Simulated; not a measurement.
# TmH2W: one candidate of a structure search, part 3 of 3

Where does this trial cell of TmH2W go when cell and atoms are let free?

DFT PBE, scalar-relativistic, plane waves, PAW; 4f electrons in the core of a trivalent norm-conserving potential.

## (5) Variant: mp_grid.grid [22, 22, 8], accuracy low

input.yaml reads:

```yaml
crystal:
  lattice:
    - [2.982025754, 0.0, 0.0]
    - [-1.491012877, 2.5825100577, 0.0]
    - [0.0, 0.0, 7.5001726798]
  atoms:
    - { symbol: Tm, position: [0.0, 0.0, 0.0] }
    - { symbol: H, position: [0.0, 0.0, 0.2645556713] }
    - { symbol: H, position: [0.0, 0.0, 0.7354443287] }
    - { symbol: W, position: [0.0, 0.0, 0.5] }
basis:
  ecutwfc: 690
kpoints:
  mp_grid: { grid: [22, 22, 8] }
hamiltonian:
  xc: pbe
  pseudopotentials:
    kind: paw
    paw: { Tm: "pseudopotentials/pbe/nc/lanthanide_3plus/Tm.nc.paw" }
scf:
  occupations: { method: gaussian, width: 0.1 }
output:
  forces: true
  eigenvalues: true
  stress: true
accuracy: low
```

On the command line:

```console
dft run input.yaml --threads 1 --pin off --max-ram 2560MiB --backend cpu --events-out ev --progress --plain --runs-dir out
```

The program printed (excerpt; [...] marks lines left out):

```text
Warning: RAYON_NUM_THREADS=1 ignored (pool sized by the plan → 1); use --threads N
Tm: read from a norm-conserving record beside PAW files; such a site has no one-centre terms, and under a hybrid no exact exchange with its core (scaled_semilocal), whatever hamiltonian.pseudopotentials.frozen_core_exchange says
[...]
Pseudopotentials: kind: paw
Pseudopotential: Tm, nc, valence charge 11, recommended cutoff 680.284656 eV (normal), <dir>
[...]
  atom   4  W      0.00000000    -0.00000000     0.00000000
[...]
--- Stress (GPa, compression-positive) ---
       -0.209167      -0.000000       0.000000
        0.000000      -0.209167       0.000000
        0.000000       0.000000      -0.090193
  P = ⅓ Tr σ = -0.1695 GPa (-1.695 kbar)
--- Band table (eV; the first three rows and the last of 260) ---
  k-point 0: bands = ["-63.2400", "-41.3343", "-27.6095", "-27.0326", "-27.0326", "-14.3139", "-13.4069", "-13.4069", "3.0429", "6.0701", "6.4373", "7.3251", "10.9164", "10.9164", "13.1363", "13.1363", "13.2656", "13.6724"]
[...]
```

It took 81 s on 1 thread of AMD EPYC (Zen 3), shared host; peak memory 0.68 GiB.

```tsv
run	ending	energy change	pressure (GPa)	gap (eV)	force (eV/Å)	cycles	time
step 4	converged	0	0.0	0.00	0.00	-	4.7 min
variant	converged	-0.6 meV/atom	-0.2	0.00	0.00	9	81 s
```

Changing the k-point mesh and accuracy level moves the energy by -0.6 meV/atom.

## (6) Summary of results

What follows sums up all 3 parts. Changes of volume or cell count from the first structure of part 1.

```
                                                              quantity                                                                       value
                                symmetry at the end (tolerance 0.05 Å)                                                space group P6/mmm (No. 191)
                                                     conventional cell  a = 2.982 Å, b = 2.982 Å, c = 7.500 Å, α = 90.00°, β = 90.00°, γ = 120.00°
                                                                volume                                                               14.44 Å³/atom
energy over the elements (uncorrected; H, N, O, F and Cl as molecules)                                                               +0.81 eV/atom
                                                       gap on the mesh                                                                none (metal)
```

**Reading.** The space group P6/mmm (No. 191) is kept, and the volume per atom shrinks by 13.3 % from the first guess. The formation energy is positive, so the separate elements lie lower. No finished test with a distortion of lower symmetry is shown, so the end may be a saddle point. Spin-orbit coupling is left out for Tm, W. The lanthanide's 4f electrons sit in the core of its potential, so it is trivalent by construction and shows no f bands or moments.

